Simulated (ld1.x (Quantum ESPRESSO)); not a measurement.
# Pseudopotential generation for europium: PAW, PBEsol

Task: generate the file, and judge it by its errors in other configurations, its logarithmic derivatives, its ghosts and its cutoff.

Method: ld1.x (Quantum ESPRESSO) 7.5, PBEsol, scalar-relativistic.

## Step 1: The atom and the settings

Typed settings, in words:

* element: europium (Eu, Z = 63)
* type: PAW
* frozen core: [Kr] 4d10
* valence charge: 17
* reference configuration: 4f7 5s2 5p6 5d0 6s2 6p0
* partial waves: 5s (bound): rcut 1.75, rcutus 2.00 bohr; 6s (bound): rcut 1.75, rcutus 2.00 bohr; 5p (bound): rcut 2.80, rcutus 3.35 bohr; 6p (bound, empty): rcut 2.80, rcutus 3.35 bohr; 5d (bound, empty): rcut 3.30, rcutus 3.45 bohr; 5d channel at 0.4 Ry: rcut 3.30, rcutus 3.45 bohr; 4f (bound): rcut 1.00, rcutus 1.30 bohr; 4f channel at 0.25 Ry: rcut 1.00, rcutus 1.30 bohr
* local potential: all-electron potential smoothed inside 3.10 bohr (lloc = -1)
* core correction: Bessel-smoothed model core inside 1.10 bohr
* augmentation charge: BESSEL, radius 0.85 bohr

## Step 2: The generation run

Input file Eu.in:

```
 &input
   title='Eu', zed=63., rel=1, dft='PBESOL', iswitch=3,
   config='[Xe] 4f7 5d0 6s2 6p0',
   nld=4, rlderiv=3.75, eminld=-5.0, emaxld=5.0, deld=0.02
 /
 &inputp
   pseudotype=3, lpaw=.true., tm=.true., lloc=-1, rcloc=3.10,
   nlcc=.true., new_core_ps=.true., rcore=1.10,
   which_augfun='BESSEL', rmatch_augfun=0.85,
   file_pseudopw='Eu.UPF', file_wfcaegen='ae.wfc', file_wfcncgen='nc.wfc', file_beta='beta', file_chi='chi', file_wfcusgen='us.wfc'
 /
8
5S  1  0   2.00   0.00  1.75  2.00  0.0
6S  2  0   2.00   0.00  1.75  2.00  0.0
5P  2  1   6.00   0.00  2.80  3.35  0.0
6P  3  1   0.00   0.00  2.80  3.35  0.0
5D  3  2   0.00   0.00  3.30  3.45  0.0
5D  3  2   0.00   0.40  3.30  3.45  0.0
4F  4  3   7.00   0.00  1.00  1.30  0.0
4F  4  3   0.00   0.25  1.00  1.30  0.0
 &test
   configts(1)='4f7 5s2 5p6 5d0 6s2 6p0'
 /
```

Run with:

```sh
$ ld1.x < Eu.in > Eu.out
```

The output, Eu.out (without the banner and most projector matrices):

```text
     Program LD1 v.7.5
     --------------------------- All-electron run ----------------------------

     Eu
     scalar relativistic calculation

     atomic number is 63.00
     dft =PBESOL   lsd =0 sic =0 latt =0  beta=0.20 tr2=1.0E-14
     Exchange-correlation= PBESOL
                           (   1   4  10   8   0   0   0)
     mesh =1261 r(mesh) = 100.16965 a.u. xmin = -7.00 dx = 0.01250
     1 Ry =  13.60569312 eV, c = 137.03599908

     n l     nl                  e(Ry)          e(Ha)          e(eV)
     1 0     1S 1( 2.00)     -3553.7309     -1776.8654    -48350.9715
     2 0     2S 1( 2.00)      -583.5895      -291.7948     -7940.1398
     2 1     2P 1( 6.00)      -520.0039      -260.0019     -7075.0130
     3 0     3S 1( 2.00)      -128.4046       -64.2023     -1747.0340
     3 1     3P 1( 6.00)      -108.6199       -54.3100     -1477.8492
     4 0     4S 1( 2.00)       -25.4729       -12.7365      -346.5767
     4 1     4P 1( 6.00)       -18.9645        -9.4823      -258.0254
     3 2     3D 1(10.00)       -82.1628       -41.0814     -1117.8816
     5 0     5S 1( 2.00)        -3.2852        -1.6426       -44.6975
     5 1     5P 1( 6.00)        -1.7487        -0.8743       -23.7917
     4 2     4D 1(10.00)        -9.9012        -4.9506      -134.7128
     4 3     4F 1( 7.00)        -0.2026        -0.1013        -2.7562
     5 2     5D 1( 0.00)        -0.1157        -0.0579        -1.5748
     6 0     6S 1( 2.00)        -0.2676        -0.1338        -3.6408
     6 1     6P 1( 0.00)        -0.0867        -0.0433        -1.1793

     final scf error:  7.2E-15 reached in  32 iterations

     Etot =  -21680.610364 Ry,  -10840.305182 Ha, -294979.731335 eV

     Ekin =   23227.303023 Ry,   11613.651512 Ha,  316023.557008 eV
     Encl =  -52855.098254 Ry,  -26427.549127 Ha, -719130.246825 eV
     Eh   =    8423.628362 Ry,    4211.814181 Ha,  114609.302478 eV
     Exc  =    -476.443496 Ry,    -238.221748 Ha,   -6482.343996 eV

     normalization and overlap integrals

     s(1S/1S) =  1.000000  <r> =   0.0223  <r2> =    0.0007  r(max) =   0.0142
     s(2S/2S) =  1.000000  <r> =   0.0951  <r2> =    0.0107  r(max) =   0.0806
     s(2P/2P) =  1.000000  <r> =   0.0839  <r2> =    0.0086  r(max) =   0.0652
     s(3S/3S) =  1.000000  <r> =   0.2497  <r2> =    0.0712  r(max) =   0.2304
     s(3P/3P) =  1.000000  <r> =   0.2481  <r2> =    0.0713  r(max) =   0.2247
     s(4S/4S) =  1.000000  <r> =   0.5662  <r2> =    0.3618  r(max) =   0.5256
     s(4P/4P) =  1.000000  <r> =   0.5996  <r2> =    0.4089  r(max) =   0.5526
     s(3D/3D) =  1.000000  <r> =   0.2260  <r2> =    0.0600  r(max) =   0.1839
     s(5S/5S) =  1.000000  <r> =   1.3804  <r2> =    2.1459  r(max) =   1.2298
     s(5P/5P) =  1.000000  <r> =   1.6302  <r2> =    3.0283  r(max) =   1.4111
     s(4D/4D) =  1.000000  <r> =   0.6543  <r2> =    0.4971  r(max) =   0.5737
     s(4F/4F) =  1.000001  <r> =   0.9775  <r2> =    1.3478  r(max) =   0.5956
     s(5D/5D) =  1.000000  <r> =   3.3501  <r2> =   14.2201  r(max) =   2.1584
     s(6S/6S) =  1.000000  <r> =   4.2464  <r2> =   20.4952  r(max) =   3.6034
     s(6P/6P) =  1.000000  <r> =   5.9634  <r2> =   41.0214  r(max) =   4.8640

     ------------------------ End of All-electron run ------------------------

     --------------------- Generating PAW atomic setup --------------------

      Generating local potential from pseudized AE potential:
      Matching radius rcloc =   3.1000

      Local pseudo, rcloc= 3.101 Estimated cut-off energy=     2.52 Ry

      Computing core charge for nlcc:

       r > 1.11 : true rho core
      Core charge pseudized with two Bessel functions
      Integrated core pseudo-charge :  14.95
      Wfc-us  5S rcutus= 1.978  Estimated cut-off energy=    13.65 Ry
      Wfc-us  6S rcutus= 1.978  Estimated cut-off energy=    26.28 Ry
      Wfc-us  5P rcutus= 3.343  Estimated cut-off energy=     7.96 Ry
      Wfc-us  6P rcutus= 3.343  Estimated cut-off energy=    14.93 Ry
      Wfc-us  5D rcutus= 3.428  Estimated cut-off energy=     9.70 Ry
      Wfc-us  5D rcutus= 3.428  Estimated cut-off energy=    14.84 Ry
      Wfc-us  4F rcutus= 1.293  Estimated cut-off energy=    94.43 Ry
      Wfc-us  4F rcutus= 1.293  Estimated cut-off energy=    98.63 Ry

     Required augmentation: BESSEL   radius:    0.850000
     Suggested rho cutoff for augmentation: 211.05 Ry

     Estimated PAW energy = -634.456206 Ryd

     The PAW screened D coefficients
     0.11121     0.17302     0.00000     0.00000     0.00000     0.00000
     0.00000     0.00000
     0.17302     0.02494     0.00000     0.00000     0.00000     0.00000
     0.00000     0.00000
     0.00000     0.00000    -1.48011     0.07465     0.00000     0.00000
     0.00000     0.00000
     0.00000     0.00000     0.07465    -0.32291     0.00000     0.00000
     0.00000     0.00000
     0.00000     0.00000     0.00000     0.00000    -0.17293    -0.11415
     0.00000     0.00000
     0.00000     0.00000     0.00000     0.00000    -0.11415    -0.09938
     0.00000     0.00000
     0.00000     0.00000     0.00000     0.00000     0.00000     0.00000
    -5.89198    -3.12321
     0.00000     0.00000     0.00000     0.00000     0.00000     0.00000
    -3.12321    -1.68814

     The PAW descreened D coefficients (US)
    -6.55504    -2.01664     0.00000     0.00000     0.00000     0.00000
     0.00000     0.00000
    -2.01664    -0.70549     0.00000     0.00000     0.00000     0.00000
     0.00000     0.00000
     0.00000     0.00000    10.67431    -4.23385     0.00000     0.00000
     0.00000     0.00000
     0.00000     0.00000    -4.23385    -7.70285     0.00000     0.00000
     0.00000     0.00000
     0.00000     0.00000     0.00000     0.00000     3.05622     2.07067
     0.00000     0.00000
     0.00000     0.00000     0.00000     0.00000     2.07067     1.33833
     0.00000     0.00000
     0.00000     0.00000     0.00000     0.00000     0.00000     0.00000
     1.24864     1.02579
     0.00000     0.00000     0.00000     0.00000     0.00000     0.00000
     1.02579     0.73426

     ------------------- End of pseudopotential generation -------------------

     [... the all-electron block is printed once more ...]


     Computing logarithmic derivative in   3.76457
     Computing logarithmic derivative in   3.76457
     Computing the partial wave expansion
     R is outside the sphere for l=    0 j= 0.00
     R is outside the sphere for l=    0 j= 0.00
     R is outside the sphere for l=    1 j= 0.00
     R is outside the sphere for l=    1 j= 0.00
     R is outside the sphere for l=    2 j= 0.00
     R is outside the sphere for l=    2 j= 0.00
     R is outside the sphere for l=    3 j= 0.00
     R is outside the sphere for l=    3 j= 0.00

     ---------------------- Testing the pseudopotential ----------------------

     Eu
     scalar relativistic calculation

     atomic number is 63.00   valence charge is 17.00
     dft = SLA  PW   PSX  PSC   lsd =0 sic =0 latt =0  beta=0.20 tr2=1.0E-14
     mesh =1261 r(mesh) = 100.16965 xmin = -7.00 dx = 0.01250

     n l     nl             e AE (Ry)        e PS (Ry)    De AE-PS (Ry)
     4 3     4F   1( 7.00)       -0.20258       -0.20256       -0.00002
     1 0     5S   1( 2.00)       -3.28520       -3.28527        0.00007
     2 1     5P   1( 6.00)       -1.74866       -1.74860       -0.00006
     3 2     5D   1( 0.00)       -0.11575       -0.11575        0.00000
     2 0     6S   1( 2.00)       -0.26760       -0.26762        0.00003
     3 1     6P   1( 0.00)       -0.08668       -0.08675        0.00007

     eps = 5.1E-15  iter = 13

     Etot =  -21680.610364 Ry,  -10840.305182 Ha, -294979.731335 eV
     Etotps =  -634.456212 Ry,    -317.228106 Ha,   -8632.216516 eV

     Ekin =     370.223047 Ry,     185.111523 Ha,    5037.141159 eV
     Encl =    -705.563347 Ry,    -352.781674 Ha,   -9599.678381 eV
     Ehrt =     177.327652 Ry,      88.663826 Ha,    2412.665615 eV
     Ecxc =    -476.443563 Ry,    -238.221782 Ha,   -6482.344909 eV
     (Ecc =     -38.959485 Ry,     -19.479743 Ha,    -530.070798 eV)

     ---------------------- End of pseudopotential test ----------------------
```

Run time: 4 s. Hardware: 1 thread of Neoverse-N1, shared host. (Generation and the later configuration tests together.)

Partial waves on a coarse radial grid (AE all-electron, PS pseudo):

```csv
r (bohr),6p AE,6p PS
0.173,0.0691,0.0300
0.345,-0.0562,0.1142
0.518,-0.0966,0.2382
0.690,-0.0101,0.3791
0.862,0.0904,0.5129
1.035,0.1565,0.6175
1.208,0.1807,0.6745
1.380,0.1715,0.6753
1.553,0.1392,0.6204
1.725,0.0932,0.5197
1.898,0.0398,0.3874
2.070,-0.0157,0.2428
2.242,-0.0706,0.1021
2.415,-0.1234,-0.0226
2.588,-0.1726,-0.1232
2.760,-0.2174,-0.1986
2.932,-0.2581,-0.2534
3.105,-0.2948,-0.2943
3.278,-0.3273,-0.3273
3.450,-0.3555,-0.3555
3.623,-0.3799,-0.3799
3.795,-0.4003,-0.4003
3.968,-0.4172,-0.4172
4.140,-0.4307,-0.4307
4.312,-0.4409,-0.4409
4.485,-0.4481,-0.4481
```

## Step 3: Transferability test

Input file Eu.test.in:

```
 &input
   title='Eu', zed=63., rel=1, dft='PBESOL', iswitch=2,
   config='[Xe] 4f7 5d0 6s2 6p0'
 /
 &test
   file_pseudo='Eu.UPF', nconf=8,
   configts(1)='4f7 5s2 5p6 5d0 6s2 6p0',
   configts(2)='4f7 5s2 5p6 5d0 6s1 6p0',
   configts(3)='4f7 5s2 5p6 5d0 6s0 6p0',
   configts(4)='4f6 5s2 5p6 5d0 6s0 6p0',
   configts(5)='4f5 5s2 5p6 5d0 6s0 6p0',
   configts(6)='4f6 5s2 5p6 5d1 6s2 6p0',
   configts(7)='4f7 5s2 5p6 5d0 6s1.5 6p0',
   configts(8)='4f6 5s2 5p6 5d1 6s1 6p0'
 /
```

Run with:

```sh
$ ld1.x < Eu.test.in > Eu.test.out
```

Eu.test.out, the pseudopotential blocks:

```text
     ---------------------- Testing the pseudopotential ----------------------

     Eu
     scalar relativistic calculation

     atomic number is 63.00   valence charge is 17.00
     dft =SLA  PW   PSX  PSC   lsd =0 sic =0 latt =0  beta=0.20 tr2=1.0E-14
     mesh =1261 r(mesh) = 100.16965 xmin = -7.00 dx = 0.01250

     n l     nl             e AE (Ry)        e PS (Ry)    De AE-PS (Ry)
     4 3     4F   1( 7.00)       -0.20258       -0.20256       -0.00002
     1 0     5S   1( 2.00)       -3.28520       -3.28527        0.00007
     2 1     5P   1( 6.00)       -1.74866       -1.74860       -0.00006
     3 2     5D   1( 0.00)       -0.11575       -0.11575        0.00000
     2 0     6S   1( 2.00)       -0.26760       -0.26762        0.00003
     3 1     6P   1( 0.00)       -0.08668       -0.08675        0.00007

     eps = 2.1E-15  iter = 14

     Etot =  -21680.610364 Ry,  -10840.305182 Ha, -294979.731335 eV
     Etotps =  -634.456212 Ry,    -317.228106 Ha,   -8632.216523 eV

     Ekin =     370.223054 Ry,     185.111527 Ha,    5037.141258 eV
     Encl =    -705.563357 Ry,    -352.781679 Ha,   -9599.678514 eV
     Ehrt =     177.327655 Ry,      88.663827 Ha,    2412.665650 eV
     Ecxc =    -476.443564 Ry,    -238.221782 Ha,   -6482.344917 eV
     (Ecc =     -38.959485 Ry,     -19.479743 Ha,    -530.070798 eV)

     ---------------------- End of pseudopotential test ----------------------

     ---------------------- Testing the pseudopotential ----------------------

     Eu
     scalar relativistic calculation

     atomic number is 63.00   valence charge is 17.00
     dft =SLA  PW   PSX  PSC   lsd =0 sic =0 latt =0  beta=0.20 tr2=1.0E-14
     mesh =1261 r(mesh) = 100.16965 xmin = -7.00 dx = 0.01250

     n l     nl             e AE (Ry)        e PS (Ry)    De AE-PS (Ry)
     4 3     4F   1( 7.00)       -0.65801       -0.66035        0.00234
     1 0     5S   1( 2.00)       -3.74567       -3.74540       -0.00028
     2 1     5P   1( 6.00)       -2.20792       -2.21184        0.00392
     3 2     5D   1( 0.00)       -0.52492       -0.52629        0.00137
     2 0     6S   1( 1.00)       -0.62627       -0.62612       -0.00015
     3 1     6P   1( 0.00)       -0.38991       -0.38702       -0.00288

     eps = 3.7E-15  iter = 20

     Etot =  -21680.166761 Ry,  -10840.083381 Ha, -294973.695806 eV
     Etotps =  -634.012485 Ry,    -317.006242 Ha,   -8626.179303 eV
     dEtot_ae =       0.443603 Ry
     dEtot_ps =       0.443727 Ry,   Delta E=      -0.000124 Ry

     Ekin =     369.932599 Ry,     184.966300 Ha,    5033.189421 eV
     Encl =    -697.569348 Ry,    -348.784674 Ha,   -9490.914479 eV
     Ehrt =     169.792635 Ry,      84.896317 Ha,    2310.146486 eV
     Ecxc =    -476.168371 Ry,    -238.084186 Ha,   -6478.600731 eV
     (Ecc =     -38.959485 Ry,     -19.479743 Ha,    -530.070798 eV)

     ---------------------- End of pseudopotential test ----------------------

     ---------------------- Testing the pseudopotential ----------------------

     Eu
     scalar relativistic calculation

     atomic number is 63.00   valence charge is 17.00
     dft =SLA  PW   PSX  PSC   lsd =0 sic =0 latt =0  beta=0.20 tr2=1.0E-14
     mesh =1261 r(mesh) = 100.16965 xmin = -7.00 dx = 0.01250

     n l     nl             e AE (Ry)        e PS (Ry)    De AE-PS (Ry)
     4 3     4F   1( 7.00)       -1.18888       -1.19437        0.00549  !
     1 0     5S   1( 2.00)       -4.28282       -4.28344        0.00062
     2 1     5P   1( 6.00)       -2.74066       -2.74828        0.00762  !
     3 2     5D   1( 0.00)       -0.99657       -0.99963        0.00305
     2 0     6S   1( 0.00)       -1.01370       -1.01395        0.00024
     3 1     6P   1( 0.00)       -0.71589       -0.71148       -0.00440

     eps = 4.9E-15  iter = 20

     Etot =  -21679.348672 Ry,  -10839.674336 Ha, -294962.565144 eV
     Etotps =  -633.194266 Ry,    -316.597133 Ha,   -8615.046876 eV
     dEtot_ae =       1.261692 Ry
     dEtot_ps =       1.261946 Ry,   Delta E=      -0.000254 Ry

     Ekin =     369.290620 Ry,     184.645310 Ha,    5024.454845 eV
     Encl =    -688.066461 Ry,    -344.033230 Ha,   -9361.621114 eV
     Ehrt =     161.474651 Ry,      80.737325 Ha,    2196.974544 eV
     Ecxc =    -475.893076 Ry,    -237.946538 Ha,   -6474.855152 eV
     (Ecc =     -38.959485 Ry,     -19.479743 Ha,    -530.070798 eV)

     ---------------------- End of pseudopotential test ----------------------
```

5 tests gave no usable energy difference (4f6 5s2 5p6 5d0 6s0 6p0; 4f5 5s2 5p6 5d0 6s0 6p0; 4f6 5s2 5p6 5d1 6s2 6p0; 4f7 5s2 5p6 5d0 6s1.5 6p0; others); the test run stopped with "negative rho".

Energies count from the reference configuration 4f7 5s2 5p6 5d0 6s2 6p0; the error is all-electron less pseudo. The frozen-core shift comes from a second all-electron run, not shown, with the core orbitals held at their reference shape; it is that run's ΔE less the relaxed one.

| valence configuration | charge | ΔE all-electron (eV) | error AE − PS (meV) | frozen-core shift (meV) |
| --- | --- | --- | --- | --- |
| 4f7 5s2 5p6 5d0 6s1 6p0 | +1 | 6.036 | -1.7 | +2.8 |
| 4f7 5s2 5p6 5d0 6s0 6p0 | +2 | 17.166 | -3.5 | +7.4 |

## Step 4: Scattering by logarithmic derivatives

Taken from the files of the generation run. The phase is arctan(r·u′/u) with u = r·R, unwrapped, with energies in Ry. A pole is an energy at which the radial function vanishes at the test radius. The pseudo phase is shifted by a multiple of π to meet the all-electron one at the reference energy. Levels narrower than the energy grid can be missing from the poles. The last column is the largest difference on the grid between −1 and +1 Ry.

| channel | radius (bohr) | reference (Ry) | poles AE | poles PS | window around the reference with phases within 0.05 rad (Ry) | largest difference near zero (rad) |
| --- | --- | --- | --- | --- | --- | --- |
| s | 3.77 | -0.27 | -3.29, 0.83 | -3.29, 0.82 | below 2.4 | 0.001 |
| p | 3.77 | -0.09 | -1.72, 1.66 | -1.72, 1.14 | below 0.2 | 0.096 |
| d | 3.77 | -0.12 | 0.22, 3.23 | 0.22, 3.17 | below 4.6 | 0.001 |
| f | 3.77 | -0.20 | -0.19, 2.13 | -0.19, 2.16 | below 3.1 | 0.003 |

Phases (rad) along the scan:

```csv
E (Ry),p AE,p PS,f AE,f PS
-5.00,1.447,1.446,1.457,1.457
-4.48,1.439,1.438,1.451,1.451
-3.96,1.429,1.428,1.444,1.444
-3.44,1.417,1.415,1.436,1.436
-2.92,1.401,1.398,1.425,1.426
-2.40,1.375,1.372,1.413,1.413
-1.88,1.268,1.263,1.396,1.396
-1.36,-1.789,-1.793,1.373,1.373
-0.84,-1.878,-1.882,1.337,1.337
-0.32,-2.074,-2.076,1.243,1.243
0.20,-3.122,-3.159,-1.956,-1.956
0.72,-4.397,-4.481,-2.421,-2.421
1.24,-4.630,-4.753,-4.173,-4.169
1.76,-4.729,-5.028,-4.604,-4.601
2.28,-4.803,-6.652,-4.745,-4.739
2.80,-4.899,-7.549,-4.866,-4.849
3.32,-5.134,-7.699,-5.163,-5.058
3.84,-6.680,-7.763,-7.162,-6.503
4.36,-7.566,-7.800,-7.667,-7.571
4.88,-7.721,-7.825,-7.779,-7.731
```

## Step 5: Plane-wave convergence, by spherical Bessel functions

A separate test, outside the generator: the pseudo-atom's Hamiltonian at the reference potential is diagonalised in spherical Bessel functions j_l(qr) that vanish at 20 bohr, with q² up to the cutoff.

All-electron valence levels (Ry): 5s -3.2852, 6s -0.2676, 5p -1.7487, 6p -0.0867, 5d -0.1158, 4f -0.2026. The lowest levels of each channel (Ry) by cutoff; the last column sums, over occupied levels, occupation times the distance from the level at 400 Ry. A positive value at high cutoff is not a bound level.

```csv
cutoff (Ry),s #1,s #2,p #1,p #2,d #1,f #1,Σ f·Δε (mRy)
8,-3.2502,-0.2590,-1.7485,-0.0631,-0.1155,0.0940,2165.2
21,-3.2850,-0.2675,-1.7487,-0.0866,-0.1158,0.0940,2077.2
45,-3.2852,-0.2676,-1.7487,-0.0866,-0.1158,0.0930,2069.7
70,-3.2852,-0.2676,-1.7487,-0.0866,-0.1158,-0.1893,93.1
110,-3.2852,-0.2676,-1.7487,-0.0866,-0.1158,-0.2017,6.6
120,-3.2852,-0.2676,-1.7487,-0.0866,-0.1158,-0.2022,3.2
180,-3.2852,-0.2676,-1.7487,-0.0866,-0.1158,-0.2025,0.6
230,-3.2852,-0.2676,-1.7487,-0.0866,-0.1158,-0.2026,0.2
400,-3.2852,-0.2676,-1.7487,-0.0866,-0.1158,-0.2026,0.0
```

The sum stays within 10 mRy from 110 Ry and within 1 mRy from 180 Ry. The sum leaves out empty levels, which can need more. Ghost test: no level below the all-electron spectrum of its channel (s, p, d, f tested).

## Step 6: Results

```
                                                quantity                                                     value
               cutoffs for 10 and 1 mRy, occupied levels                                         110 Ry and 180 Ry
                                            bound ghosts                                                none found
                            largest test error (AE − PS)  -3.5 meV, for 4f7 5s2 5p6 5d0 6s0 6p0 (5 tests unsolved)
largest phase difference near zero energy, channels read                                                 0.096 rad
         lowest eigenvalue of the overlap (Bessel basis)                                                 0.067 (p)
```

What this shows: By total energies transferability is very good where solved: the largest error is 3.5 meV on 17.2 eV, for 4f7 5s2 5p6 5d0 6s0 6p0. The test run broke off, so later configurations gave nothing; the verdict rests on few tests. The potential is hard: the looser tolerance needs 110 Ry. The slowest occupied level is 4f: taken alone it needs 110 Ry to come within 1 mRy, against 15 Ry for 6s. It is free of bound ghosts as far as tested. Near zero energy the largest phase difference among the channels read is 0.10 rad, in the p channel. In the p channel the atom's pole at 1.66 Ry sits lower, at 1.14 Ry, in the pseudo curve. All of this concerns the isolated atom, not yet a solid.
